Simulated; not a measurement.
# YBe2Al2: a trial structure relaxed, part 2 of 3

Aim: relax a trial structure of YBe2Al2 and see where it ends.

DFT PBE, scalar-relativistic, plane waves, PAW.

## 4. Relaxation on the finer mesh

The end of the coarse run is made exact in the group found at a tolerance of 0.06 Å and reduced to its primitive cell.

The input, input.yaml:

```yaml
crystal:
  lattice:
    - [2.9761827019, 0.0, 0.0]
    - [-1.488091351, 2.5774498262, 0.0]
    - [0.0, 0.0, 10.8395343117]
  atoms:
    - { symbol: "Y", position: [0.3333333333, 0.6666666667, 0.5952681635] }
    - { symbol: Be, position: [0.6666666667, 0.3333333333, 0.3750685841] }
    - { symbol: Be, position: [0.6666666667, 0.3333333333, 0.8185541374] }
    - { symbol: Al, position: [0.0, 0.0, 0.9903037891] }
    - { symbol: Al, position: [0.3333333333, 0.6666666667, 0.203897746] }
basis:
  ecutwfc: 420
kpoints:
  mp_grid: { grid: [12, 12, 4] }
hamiltonian:
  xc: pbe
scf:
  occupations: { method: gaussian, width: 0.1 }
output:
  forces: true
  stress: true
  eigenvalues: true
  write_density: true
  write_potential: true
  elf: true
  volumetric_format: npy
relax:
  adjacent_minimum: "off"
  f_tol: 0.01
  max_steps: 80
  cell: { stress_tol: 0.05 }
```

Launch:

```console
$ dft run input.yaml --threads 1 --pin off --max-ram 2560MiB --backend cpu --events-out ev --progress --plain --runs-dir out
```

What it wrote:

```text
Warning: RAYON_NUM_THREADS=1 ignored (pool sized by the plan → 1); use --threads N
Engine: dft, x86_64-unknown-linux-gnu
Pseudopotentials: kind: paw
Pseudopotential: Y, paw, valence charge 11, recommended cutoff 420 eV (normal), Y.paw
Pseudopotential: Be, paw, valence charge 2, recommended cutoff 420 eV (normal), Be.paw
Pseudopotential: Al, paw, valence charge 3, recommended cutoff 420 eV (normal), Al.paw
Functional definition: PBE
  parameter kappa = 0.804
  parameter beta = 0.06672455060314922
  exchange = pbe_x(kappa = kappa, mu = beta*pi^2/3)
  correlation = pbe_c(beta = beta)
Crystal: 5 atoms, lattice volume = 83.150 Å³
Basis set: ecut = 420 eV, 1573 PW (Γ), exchange–correlation on 40×40×150 points (8 copies of the dense FFT grid, shifted against one another)
Bands: 16, of which v1, the nominal top of the filled ones, is band 11 counted from 1 (10 counted from 0)
Symmetry: 6 space group operations
Space group: P3m1 (ITA 156), of the structure as read, at distance tolerance 4.4e-5 Å
k-points: 69 of 576 (time reversal used)
Non-local potential: Y, projectors of the file, l = 0: 3, l = 1: 2, l = 2: 2, l = 3: 1
Non-local potential: Be, projectors of the file, l = 0: 2, l = 1: 2, l = 2: 1
Non-local potential: Al, projectors of the file, l = 0: 2, l = 1: 2, l = 2: 1
PAW form: soft (Blöchl's): semilocal exchange-correlation on the pseudo side does not see the compensation charge
PAW one-centre angular grid: Y, 590 points (default); XC on 64 Gauss nodes
PAW one-centre angular grid: Be, 110 points (default); XC on 64 Gauss nodes
PAW one-centre angular grid: Al, 110 points (default); XC on 64 Gauss nodes
Initial density: superposition of atomic densities (neutral atoms: chi_scale 0, normalization atom), corrected by the library's trained network
Initial wavefunctions: pseudopotential atomic-orbital guess
Functional: x = pbe(κ = 0.804, μ = 0.2195149727645171), c = pbe(β = 0.06672455060314922)
SCF iter   1: F=—  HF=-5107.180206 eV  |F-HF|=—  |Δ(HF+E_count)|=         —  Δρ=6.40e-3  dr2=5.48e-1  ethr=1.77e-3  ⟨swp⟩=6.3  Hψ=6644  notcnv=0
preconditioner: auto → none  [metal: Δε(μ)=0.029 eV  Ē_g=5.628 eV  σ=0.100 eV  W_gap=0.16  n_scr=6 (ndim 8)  ℏωp=14.7 eV  f_vac=0.000  D(μ)=2.56/eV (n_scr^D=8)  sad-step TF]
SCF iter   2: F=—  HF=-5107.174497 eV  |F-HF|=—  |Δ(HF+E_count)|=   5.71e-3  Δρ=5.70e-3  dr2=4.28e-1  ethr=1.77e-3  ⟨swp⟩=1.0  Hψ=1656  notcnv=0
SCF iter   3: F=—  HF=-5107.152648 eV  |F-HF|=—  |Δ(HF+E_count)|=   2.18e-2  Δρ=3.02e-3  dr2=3.90e-2  ethr=1.77e-3  ⟨swp⟩=2.0  Hψ=1207  notcnv=0  defer=2
SCF iter   4: F=—  HF=-5107.151717 eV  |F-HF|=—  |Δ(HF+E_count)|=   9.31e-4  Δρ=1.64e-3  dr2=1.05e-2  ethr=1.86e-4  ⟨swp⟩=1.1  Hψ=1563  notcnv=0
SCF iter   5: F=—  HF=-5107.150166 eV  |F-HF|=—  |Δ(HF+E_count)|=   1.55e-3  Δρ=5.58e-4  dr2=1.70e-3  ethr=5.01e-5  ⟨swp⟩=2.0  Hψ=1344  notcnv=0
SCF iter   6: F=—  HF=-5107.150463 eV  |F-HF|=—  |Δ(HF+E_count)|=   2.97e-4  Δρ=5.92e-4  dr2=5.52e-3  ethr=8.12e-6  ⟨swp⟩=2.0  Hψ=1265  notcnv=0  recentre
SCF iter   7: F=—  HF=-5107.150110 eV  |F-HF|=—  |Δ(HF+E_count)|=   3.53e-4  Δρ=1.42e-4  dr2=5.06e-5  ethr=8.12e-6  ⟨swp⟩=1.9  Hψ=1182  notcnv=0
SCF iter   8: F=—  HF=-5107.150103 eV  |F-HF|=—  |Δ(HF+E_count)|=   6.57e-6  Δρ=3.15e-5  dr2=1.69e-6  ethr=2.41e-7  ⟨swp⟩=1.1  Hψ=1132  notcnv=0  defer=13
SCF iter   9: F=—  HF=-5107.150104 eV  |F-HF|=—  |Δ(HF+E_count)|=   1.58e-7  Δρ=1.00e-5  dr2=1.90e-7  ethr=8.05e-9  ⟨swp⟩=2.0  Hψ=1316  notcnv=0  defer=13
SCF iter  10: F=-5107.150104 eV  HF=-5107.150104 eV  |F-HF|=1.02e-9  |Δ(HF+E_count)|=   8.03e-9  Δρ=3.82e-6  dr2=7.51e-9  ethr=4.76e-10  ⟨swp⟩=9.8  Hψ=6634  notcnv=0
SCF 1 converged in 10 iterations: F = -5107.150104 eV  dr2 = 7.51e-9
relax step   1: F+E_penalty+E_count = -5107.15010350 eV  Δ(F+E_penalty+E_count) = +0.000e0 eV  max|allowed force component| = 1.090e-1 eV/Å  Δτ_max = 0.0000 Å  P = -0.065 GPa  Ω = 83.150 Å³  (10 SCF iters, dr2 threshold 1.00e-7 eV, accepted)
Crystal: 5 atoms, lattice volume = 83.973 Å³
Basis set: ecut = 420 eV, 1607 PW (Γ), exchange–correlation on 40×40×150 points (8 copies of the dense FFT grid, shifted against one another)
Initial density: handed on by an earlier stage of this run
Initial wavefunctions: those handed on with the density
iter 1 solved again at ethr=7.68e-4 eV; its pass at ethr=3.10e-3 eV (dr2=1.61e-1 eV) is discarded
SCF iter   1: F=—  HF=-5107.167644 eV  |F-HF|=—  |Δ(HF+E_count)|=         —  Δρ=4.41e-3  dr2=1.59e-1  ethr=7.68e-4  ⟨swp⟩=1.0  Hψ=7376  notcnv=0
preconditioner: auto → none  [metal: Δε(μ)=0.027 eV  Ē_g=5.649 eV  σ=0.100 eV  W_gap=0.15  n_scr=6 (ndim 8)  ℏωp=14.6 eV  f_vac=0.000  D(μ)=3.20/eV (n_scr^D=26)]
SCF iter   2: F=—  HF=-5107.166057 eV  |F-HF|=—  |Δ(HF+E_count)|=   1.59e-3  Δρ=3.28e-3  dr2=1.42e-1  ethr=7.57e-4  ⟨swp⟩=2.1  Hψ=1541  notcnv=0  defer=2
SCF iter   3: F=—  HF=-5107.156959 eV  |F-HF|=—  |Δ(HF+E_count)|=   9.10e-3  Δρ=1.24e-3  dr2=1.45e-2  ethr=6.76e-4  ⟨swp⟩=1.2  Hψ=1296  notcnv=0  defer=4
SCF iter   4: F=—  HF=-5107.155884 eV  |F-HF|=—  |Δ(HF+E_count)|=   1.07e-3  Δρ=6.84e-4  dr2=6.10e-4  ethr=6.91e-5  ⟨swp⟩=1.1  Hψ=1263  notcnv=0  defer=4
SCF iter   5: F=—  HF=-5107.155833 eV  |F-HF|=—  |Δ(HF+E_count)|=   5.07e-5  Δρ=2.57e-4  dr2=6.47e-5  ethr=2.91e-6  ⟨swp⟩=1.7  Hψ=1244  notcnv=0  defer=4
SCF iter   6: F=—  HF=-5107.155843 eV  |F-HF|=—  |Δ(HF+E_count)|=   9.63e-6  Δρ=9.01e-5  dr2=8.33e-6  ethr=3.08e-7  ⟨swp⟩=2.3  Hψ=1376  notcnv=0  defer=4
SCF iter   7: F=—  HF=-5107.155844 eV  |F-HF|=—  |Δ(HF+E_count)|=   1.24e-6  Δρ=3.07e-5  dr2=5.54e-7  ethr=3.97e-8  ⟨swp⟩=1.9  Hψ=1333  notcnv=0  defer=4
SCF iter   8: F=-5107.155844 eV  HF=-5107.155844 eV  |F-HF|=4.12e-8  |Δ(HF+E_count)|=   2.93e-7  Δρ=7.39e-6  dr2=7.78e-8  ethr=2.38e-9  ⟨swp⟩=9.3  Hψ=6746  notcnv=0
SCF 2 converged in 8 iterations: F = -5107.155844 eV  dr2 = 7.78e-8
relax step   2: F+E_penalty+E_count = -5107.15584429 eV  Δ(F+E_penalty+E_count) = -5.741e-3 eV  max|allowed force component| = 2.080e-1 eV/Å  Δτ_max = 0.0470 Å  P = +0.030 GPa  Ω = 83.973 Å³  energy of the carried Pulay correction = -1.653e-4 eV  (8 SCF iters, dr2 threshold 5.00e-7 eV, accepted)
Crystal: 5 atoms, lattice volume = 83.537 Å³
Basis set: ecut = 420 eV, 1583 PW (Γ), exchange–correlation on 40×40×150 points (8 copies of the dense FFT grid, shifted against one another)
iter 1 solved again at ethr=2.74e-4 eV; its pass at ethr=3.10e-3 eV (dr2=5.76e-2 eV) is discarded
SCF iter   1: F=—  HF=-5107.171420 eV  |F-HF|=—  |Δ(HF+E_count)|=         —  Δρ=2.38e-3  dr2=5.83e-2  ethr=2.74e-4  ⟨swp⟩=1.0  Hψ=6515  notcnv=0
preconditioner: auto → none  [metal: Δε(μ)=0.005 eV  Ē_g=5.602 eV  σ=0.100 eV  W_gap=0.03  n_scr=6 (ndim 8)  ℏωp=14.6 eV  f_vac=0.000  D(μ)=2.87/eV (n_scr^D=26)]
SCF iter   2: F=—  HF=-5107.177493 eV  |F-HF|=—  |Δ(HF+E_count)|=   6.07e-3  Δρ=3.01e-3  dr2=1.45e-1  ethr=2.74e-4  ⟨swp⟩=2.0  Hψ=1710  notcnv=0  recentre
SCF iter   3: F=—  HF=-5107.167026 eV  |F-HF|=—  |Δ(HF+E_count)|=   1.05e-2  Δρ=9.25e-4  dr2=5.21e-3  ethr=2.74e-4  ⟨swp⟩=1.9  Hψ=1313  notcnv=0
SCF iter   4: F=—  HF=-5107.166637 eV  |F-HF|=—  |Δ(HF+E_count)|=   3.89e-4  Δρ=4.68e-4  dr2=1.60e-4  ethr=2.48e-5  ⟨swp⟩=1.0  Hψ=1295  notcnv=0
SCF iter   5: F=—  HF=-5107.166632 eV  |F-HF|=—  |Δ(HF+E_count)|=   5.65e-6  Δρ=9.77e-5  dr2=1.08e-5  ethr=7.64e-7  ⟨swp⟩=2.3  Hψ=1769  notcnv=0
SCF iter   6: F=—  HF=-5107.166631 eV  |F-HF|=—  |Δ(HF+E_count)|=   2.51e-7  Δρ=4.45e-5  dr2=1.55e-6  ethr=5.14e-8  ⟨swp⟩=2.0  Hψ=1374  notcnv=0
SCF iter   7: F=-5107.166632 eV  HF=-5107.166632 eV  |F-HF|=1.01e-8  |Δ(HF+E_count)|=   1.30e-7  Δρ=1.41e-5  dr2=1.13e-7  ethr=2.38e-9  ⟨swp⟩=9.4  Hψ=7256  notcnv=0
SCF 3 converged in 7 iterations: F = -5107.166632 eV  dr2 = 1.13e-7
relax step   3: F+E_penalty+E_count = -5107.16663152 eV  Δ(F+E_penalty+E_count) = -1.079e-2 eV  max|allowed force component| = 8.905e-2 eV/Å  Δτ_max = 0.0381 Å  P = +0.316 GPa  Ω = 83.537 Å³  energy of the carried Pulay correction = -7.803e-5 eV  (7 SCF iters, dr2 threshold 5.00e-7 eV, accepted)
Crystal: 5 atoms, lattice volume = 84.134 Å³
Basis set: ecut = 420 eV, 1631 PW (Γ), exchange–correlation on 40×40×150 points (8 copies of the dense FFT grid, shifted against one another)
iter 1 solved again at ethr=7.16e-5 eV; its pass at ethr=3.10e-3 eV (dr2=1.50e-2 eV) is discarded
SCF iter   1: F=—  HF=-5107.171300 eV  |F-HF|=—  |Δ(HF+E_count)|=         —  Δρ=1.95e-3  dr2=1.48e-2  ethr=7.16e-5  ⟨swp⟩=1.0  Hψ=6993  notcnv=0
preconditioner: auto → none  [metal: Δε(μ)=0.031 eV  Ē_g=5.577 eV  σ=0.100 eV  W_gap=0.18  n_scr=6 (ndim 8)  ℏωp=14.6 eV  f_vac=0.000  D(μ)=2.62/eV (n_scr^D=6)]
SCF iter   2: F=—  HF=-5107.169626 eV  |F-HF|=—  |Δ(HF+E_count)|=   1.67e-3  Δρ=8.65e-4  dr2=3.66e-3  ethr=7.06e-5  ⟨swp⟩=2.0  Hψ=1404  notcnv=0
SCF iter   3: F=—  HF=-5107.169113 eV  |F-HF|=—  |Δ(HF+E_count)|=   5.13e-4  Δρ=4.00e-4  dr2=1.00e-3  ethr=1.74e-5  ⟨swp⟩=2.0  Hψ=1372  notcnv=0
SCF iter   4: F=—  HF=-5107.169048 eV  |F-HF|=—  |Δ(HF+E_count)|=   6.53e-5  Δρ=2.52e-4  dr2=1.82e-4  ethr=4.77e-6  ⟨swp⟩=1.3  Hψ=1158  notcnv=0
SCF iter   5: F=—  HF=-5107.169039 eV  |F-HF|=—  |Δ(HF+E_count)|=   8.45e-6  Δρ=1.15e-4  dr2=3.03e-5  ethr=8.67e-7  ⟨swp⟩=1.0  Hψ=1106  notcnv=0
SCF iter   6: F=—  HF=-5107.169038 eV  |F-HF|=—  |Δ(HF+E_count)|=   1.29e-6  Δρ=4.21e-5  dr2=1.69e-6  ethr=1.44e-7  ⟨swp⟩=1.0  Hψ=1106  notcnv=0
SCF iter   7: F=-5107.169038 eV  HF=-5107.169038 eV  |F-HF|=1.43e-8  |Δ(HF+E_count)|=   1.90e-7  Δρ=1.27e-5  dr2=9.87e-8  ethr=2.36e-9  ⟨swp⟩=8.3  Hψ=6294  notcnv=0
SCF 4 converged in 7 iterations: F = -5107.169038 eV  dr2 = 9.87e-8
relax step   4: F+E_penalty+E_count = -5107.16903839 eV  Δ(F+E_penalty+E_count) = -2.407e-3 eV  max|allowed force component| = 1.279e-2 eV/Å  Δτ_max = 0.0163 Å  P = +0.092 GPa  Ω = 84.134 Å³  energy of the carried Pulay correction = -1.973e-4 eV  (7 SCF iters, dr2 threshold 4.96e-7 eV, accepted)
Crystal: 5 atoms, lattice volume = 84.282 Å³
Basis set: ecut = 420 eV, 1655 PW (Γ), exchange–correlation on 40×40×150 points (8 copies of the dense FFT grid, shifted against one another)
iter 1 solved again at ethr=1.19e-6 eV; its pass at ethr=3.10e-3 eV (dr2=2.51e-4 eV) is discarded
SCF iter   1: F=—  HF=-5107.169133 eV  |F-HF|=—  |Δ(HF+E_count)|=         —  Δρ=2.91e-4  dr2=2.72e-4  ethr=1.19e-6  ⟨swp⟩=2.4  Hψ=6543  notcnv=0
preconditioner: auto → none  [metal: Δε(μ)=0.029 eV  Ē_g=5.560 eV  σ=0.100 eV  W_gap=0.16  n_scr=6 (ndim 8)  ℏωp=14.6 eV  f_vac=0.000  D(μ)=2.64/eV (n_scr^D=8)]
SCF iter   2: F=—  HF=-5107.169100 eV  |F-HF|=—  |Δ(HF+E_count)|=   3.30e-5  Δρ=1.05e-4  dr2=4.35e-5  ethr=1.19e-6  ⟨swp⟩=1.9  Hψ=1268  notcnv=0
SCF iter   3: F=—  HF=-5107.169099 eV  |F-HF|=—  |Δ(HF+E_count)|=   1.06e-6  Δρ=5.50e-5  dr2=1.30e-5  ethr=2.07e-7  ⟨swp⟩=1.9  Hψ=1338  notcnv=0
SCF iter   4: F=—  HF=-5107.169100 eV  |F-HF|=—  |Δ(HF+E_count)|=   5.66e-7  Δρ=3.77e-5  dr2=1.35e-5  ethr=6.21e-8  ⟨swp⟩=1.9  Hψ=1263  notcnv=0
SCF iter   5: F=—  HF=-5107.169099 eV  |F-HF|=—  |Δ(HF+E_count)|=   9.83e-7  Δρ=1.57e-5  dr2=3.51e-7  ethr=6.21e-8  ⟨swp⟩=1.0  Hψ=1106  notcnv=0
SCF iter   6: F=—  HF=-5107.169099 eV  |F-HF|=—  |Δ(HF+E_count)|=   2.53e-8  Δρ=6.02e-6  dr2=1.83e-7  ethr=1.67e-9  ⟨swp⟩=2.1  Hψ=1519  notcnv=0
SCF iter   7: F=-5107.169099 eV  HF=-5107.169099 eV  |F-HF|=7.35e-9  |Δ(HF+E_count)|=   1.12e-8  Δρ=2.14e-6  dr2=1.04e-8  ethr=1.39e-10  ⟨swp⟩=5.9  Hψ=5731  notcnv=0
SCF 5 converged in 7 iterations: F = -5107.169099 eV  dr2 = 1.04e-8
relax step   5: F+E_penalty+E_count = -5107.16909886 eV  Δ(F+E_penalty+E_count) = -6.047e-5 eV  max|allowed force component| = 4.363e-3 eV/Å  Δτ_max = 0.0021 Å  P = +0.015 GPa  Ω = 84.282 Å³  energy of the carried Pulay correction = -2.269e-4 eV  (7 SCF iters, dr2 threshold 2.92e-8 eV, accepted)
Basis set: ecut = 420 eV, 1655 PW (Γ), exchange–correlation on 48×48×144 points (8 copies of the dense FFT grid, shifted against one another)
Initial wavefunctions: pseudopotential atomic-orbital guess (no wavefunctions were taken with the density)
iter 1 solved again at ethr=1.21e-6 eV; its pass at ethr=3.10e-3 eV (dr2=2.54e-4 eV) is discarded
SCF iter   1: F=—  HF=-5107.169287 eV  |F-HF|=—  |Δ(HF+E_count)|=         —  Δρ=2.48e-5  dr2=6.08e-8  ethr=1.21e-6  ⟨swp⟩=2.6  Hψ=9233  notcnv=0
eigensolver tolerance schedule: the retry pair's looser diagonalisation over-reported the residual by 4165.55 of it (diagonalisation noise at an unbounded share of the residual, at the tolerance the schedule requests for it); recorded, not acted on — ethr = c·dr2/N_el stays at c = 1.0e-1
preconditioner: auto → none  [metal: Δε(μ)=0.027 eV  Ē_g=5.558 eV  σ=0.100 eV  W_gap=0.15  n_scr=6 (ndim 8)  ℏωp=14.6 eV  f_vac=0.000  D(μ)=2.64/eV (n_scr^D=8)]
SCF iter   2: F=—  HF=-5107.169334 eV  |F-HF|=—  |Δ(HF+E_count)|=   4.67e-5  Δρ=1.26e-5  dr2=5.81e-8  ethr=2.90e-10  ⟨swp⟩=2.4  Hψ=1940  notcnv=0
SCF iter   3: F=—  HF=-5107.169334 eV  |F-HF|=—  |Δ(HF+E_count)|=   1.49e-7  Δρ=7.06e-6  dr2=1.58e-7  ethr=2.77e-10  ⟨swp⟩=2.1  Hψ=1374  notcnv=0  recentre
SCF iter   4: F=—  HF=-5107.169334 eV  |F-HF|=—  |Δ(HF+E_count)|=   3.75e-8  Δρ=1.58e-6  dr2=1.21e-8  ethr=2.77e-10  ⟨swp⟩=2.0  Hψ=1309  notcnv=0
SCF iter   5: F=—  HF=-5107.169334 eV  |F-HF|=—  |Δ(HF+E_count)|=   1.03e-9  Δρ=4.49e-7  dr2=1.38e-10  ethr=5.77e-11  ⟨swp⟩=1.2  Hψ=1133  notcnv=0
SCF iter   6: F=-5107.169334 eV  HF=-5107.169334 eV  |F-HF|=7.28e-12  |Δ(HF+E_count)|=  5.28e-11  Δρ=2.11e-7  dr2=2.31e-11  ethr=1.00e-12  ⟨swp⟩=5.1  Hψ=4323  notcnv=0
SCF 6 converged in 6 iterations: F = -5107.169334 eV  dr2 = 2.31e-11
relax step   6: F+E_penalty+E_count = -5107.16933423 eV  Δ(F+E_penalty+E_count) = -2.354e-4 eV  max|allowed force component| = 4.332e-3 eV/Å  Δτ_max = 0.0000 Å  P = +0.017 GPa  Ω = 84.282 Å³  stress off target by 2.68e-2 GPa  SCF on the basis re-selected at this cell (its energy is not comparable with the rows above)  (6 SCF iters)
basis re-selected at this cell: Δ(F+E_penalty+E_count) = -2.354e-4 eV, ΔP = +0.002 GPa vs the last step (what re-selecting the basis moved, of the pressure what is left beyond the Pulay correction that the steps carried, after the strain that the cell walked since its last selection, with what the two solves' SCF thresholds leave and, on support functions, any second-order correction that the steps lacked; it is no measure of the basis error at this ecutwfc). The dense FFT grid was sized anew with the basis: this SCF ran on 24×24×72 points, the steps before it on 20×20×75, so part of this shift can come from that change (see relax.cell in the input reference). This SCF's stress stands 2.68e-2 GPa from its target on what of the cell is left free (relax.cell.stress_tol is 5.00e-2 GPa) and its largest allowed force component is 4.33e-3 eV/Å (relax.f_tol is 1.00e-2 eV/Å): within both
SCF converged after 6 iterations
Free energy (F): -5107.169334 eV
Harris-Foulkes:  -5107.169334 eV  (|F-HF|=7.28e-12)
Internal energy: -5107.156123 eV  (E = F + TS)
E sigma→0 (E₀):  -5107.162729 eV
Entropy (-TS):   -0.013211 eV (-2.642 meV/atom)
Fermi energy:    7.924390 eV
--- Per-component energies (eV) ---
  E_band       = -90.601500
  E_kinetic    = 388.617406
  E_local      = -1192.496488  (includes V_loc(G=0)·N_el)
  E_nonlocal   = 81.029756
  E_hartree    = 495.972814
  E_xc         = -290.181023
  E_vxc        = -295.942923  (∫ρ·V_xc dr)
  E_paw        = -3879.312164  (= ΣΔE_a)
  E_vpaw       = -63.754815  (= ΣTr[D̂ρ^β])
  E_aug_tail   = -0.000002  (compensation charges beyond the density's cutoff)
  E_ewald      = -710.786422
  E_smearing   = -0.013211  (= −TS)
  E_closure    = -0.000000  (closes the sum)
  Σ components = -5107.169334   (vs F -5107.169334, Δ=0.00e0)
--- Forces (eV/Å), atoms counted from 1 ---
  atom   1  Y      0.00000000    -0.00000000    -0.00051729
  atom   2  Be     0.00000000     0.00000000     0.00265972
  atom   3  Be     0.00000000    -0.00000000    -0.00257881
  atom   4  Al     0.00000000     0.00000000     0.00433174
  atom   5  Al     0.00000000    -0.00000000    -0.00389517
  max |Σ_I F_I| component: 1.85e-7 eV/Å
--- Stress (GPa, compression-positive) ---
        0.026778      -0.000000       0.000000
       -0.000000       0.026778      -0.000000
        0.000000      -0.000000      -0.003392
  P = ⅓ Tr σ = 0.0167 GPa (0.167 kbar)
--- Band table (eV; the first three rows and the last of 69) ---
  k-point 0: bands = ["-34.0035", "-14.0723", "-13.1350", "-13.1350", "-1.9461", "-0.1028", "1.9586", "4.7714", "5.1830", "7.6684", "10.5542", "10.5542", "10.8980", "13.8042", "13.8042", "15.4432"]
  k-point 1: bands = ["-34.0035", "-14.0723", "-13.1350", "-13.1350", "-1.9366", "-0.1669", "2.2136", "3.9612", "6.0065", "7.4815", "10.5542", "10.5542", "10.8209", "13.8011", "13.8011", "15.5606"]
  k-point 2: bands = ["-34.0035", "-14.0723", "-13.1350", "-13.1350", "-1.9269", "-0.2258", "2.6326", "3.3241", "6.7326", "7.0488", "10.5543", "10.5543", "10.7461", "13.7981", "13.7981", "15.6825"]
  k-point 68: bands = ["-33.6520", "-14.4593", "-14.4586", "-13.6643", "4.7936", "4.8684", "4.9039", "5.9957", "6.1390", "6.2301", "7.0256", "7.2708", "8.1494", "8.3717", "9.3804", "10.5307"]
--- Relaxed structure (5 steps of the walk, 5 accepted, 1 SCFs on fresh bases) ---
  F+E_penalty+E_count = -5107.16933423 eV   max|allowed force component| = 4.332e-3 eV/Å   (the final SCF, on the basis selected at the relaxed cell)
  cell:  # Å, volume = 84.2822 Å³
    - [3.0346151065806857, 2.94342468664837e-11, -2.5023741330610164e-18]
    - [-1.5173075533158338, 2.6280537729921787, 9.30695090151701e-19]
    - [-9.1138794195675e-18, -1.3478375949480243e-18, 10.568132592455392]
  atoms:
    - { symbol: Y, position: [0.3333333333333334, 0.6666666666666669, 0.5951676793106192] }
    - { symbol: Be, position: [0.6666666666666666, 0.33333333333333337, 0.37491330043969356] }
    - { symbol: Be, position: [0.6666666666666666, 0.33333333333333337, 0.8188182752803751] }
    - { symbol: Al, position: [-3.59495303046225e-19, -7.189906060577101e-20, 0.9893798489663433] }
    - { symbol: Al, position: [0.3333333333333334, 0.6666666666666669, 0.20481331610296905] }
```

Wall time 2.4 min (1 thread of Intel Xeon at 2.50GHz (Skylake/Cascade Lake), shared host); peak memory 0.47 GiB.

The steps of the relaxation:

```csv
step,E - E(step 1) (eV/cell),largest force component (eV/Å),pressure (GPa),volume (Å³)
1,0.0000,0.1090,-0.06,83.15
2,-0.0057,0.2080,0.03,83.97
3,-0.0165,0.0891,0.32,83.54
4,-0.0189,0.0128,0.09,84.13
5,-0.0190,0.0044,0.01,84.28
6,-0.0192,0.0043,0.02,84.28
```

Step 1 is the start. Step 6 repeats the geometry before it on a plane-wave basis chosen anew for that cell, so its energy need not be comparable with the rows above.

|  | before | after | change |
| --- | --- | --- | --- |
| a (Å) | 2.976 | 3.035 | +2.0 % |
| b (Å) | 2.976 | 3.035 | +2.0 % |
| c (Å) | 10.840 | 10.568 | -2.5 % |
| volume (Å³/atom) | 16.63 | 16.86 | +1.4 % |
| shortest distance (Å) | 2.529 | 2.510 | -0.7 % |
| space group (0.01 Å) | P3m1 | P3m1 | same |

Forces and stress were held to the start's 6 operations: a distortion of lower symmetry was not tested.

Density in a lattice plane of the grid's cell (edges 3.03 and 10.57 Å, at 0.667 of the third edge), which holds Y and Al.

Ten even steps from ' ' (0.07 e/Å³) to '@' (3.41 e/Å³):
```
            
            
            
            
            
            
  ==##==    
..%%@@@@..  
  ++@@++    
    ..      
            
            
            
            
            
            
            
            
            
            
```
Columns run along the first of these edges and rows up along the second, over one cell in 6 and 20 even steps from the bottom left corner. Atoms in the plane (fractional): Y at (0.33, 0.60), Al at (0.33, 0.20).

ELF in the same plane.

Values, 12 rows by 6 columns:
```
0.66 0.39 0.25 0.39 0.65 0.76
0.49 0.38 0.29 0.38 0.48 0.50
0.53 0.24 0.14 0.24 0.53 0.65
0.16 0.61 0.79 0.62 0.18 0.27
0.41 0.82 0.50 0.83 0.42 0.12
0.19 0.24 0.42 0.24 0.21 0.45
0.53 0.40 0.33 0.40 0.53 0.56
0.56 0.65 0.68 0.65 0.56 0.45
0.64 0.33 0.07 0.33 0.64 0.57
0.54 0.21 0.04 0.20 0.53 0.46
0.57 0.66 0.70 0.66 0.57 0.51
0.53 0.44 0.36 0.44 0.53 0.48
```
Columns run along the first of these edges and rows up along the second, over one cell in 6 and 12 even steps from the bottom left corner. Atoms in the plane (fractional): Y at (0.33, 0.60), Al at (0.33, 0.20).

Both are smooth fields of the valence electrons: close to the nuclei they are not physical.

The highest ELF values outside the cores: 0.91 beside Be, off the lines to its neighbours, 1.1 Å from Be; 0.77 on the Al–Be line, 1.2 Å from Al; 0.75 beside Al, off the lines to its neighbours, 1.1 Å from Al.

(Part 2 of 3 ends here.)
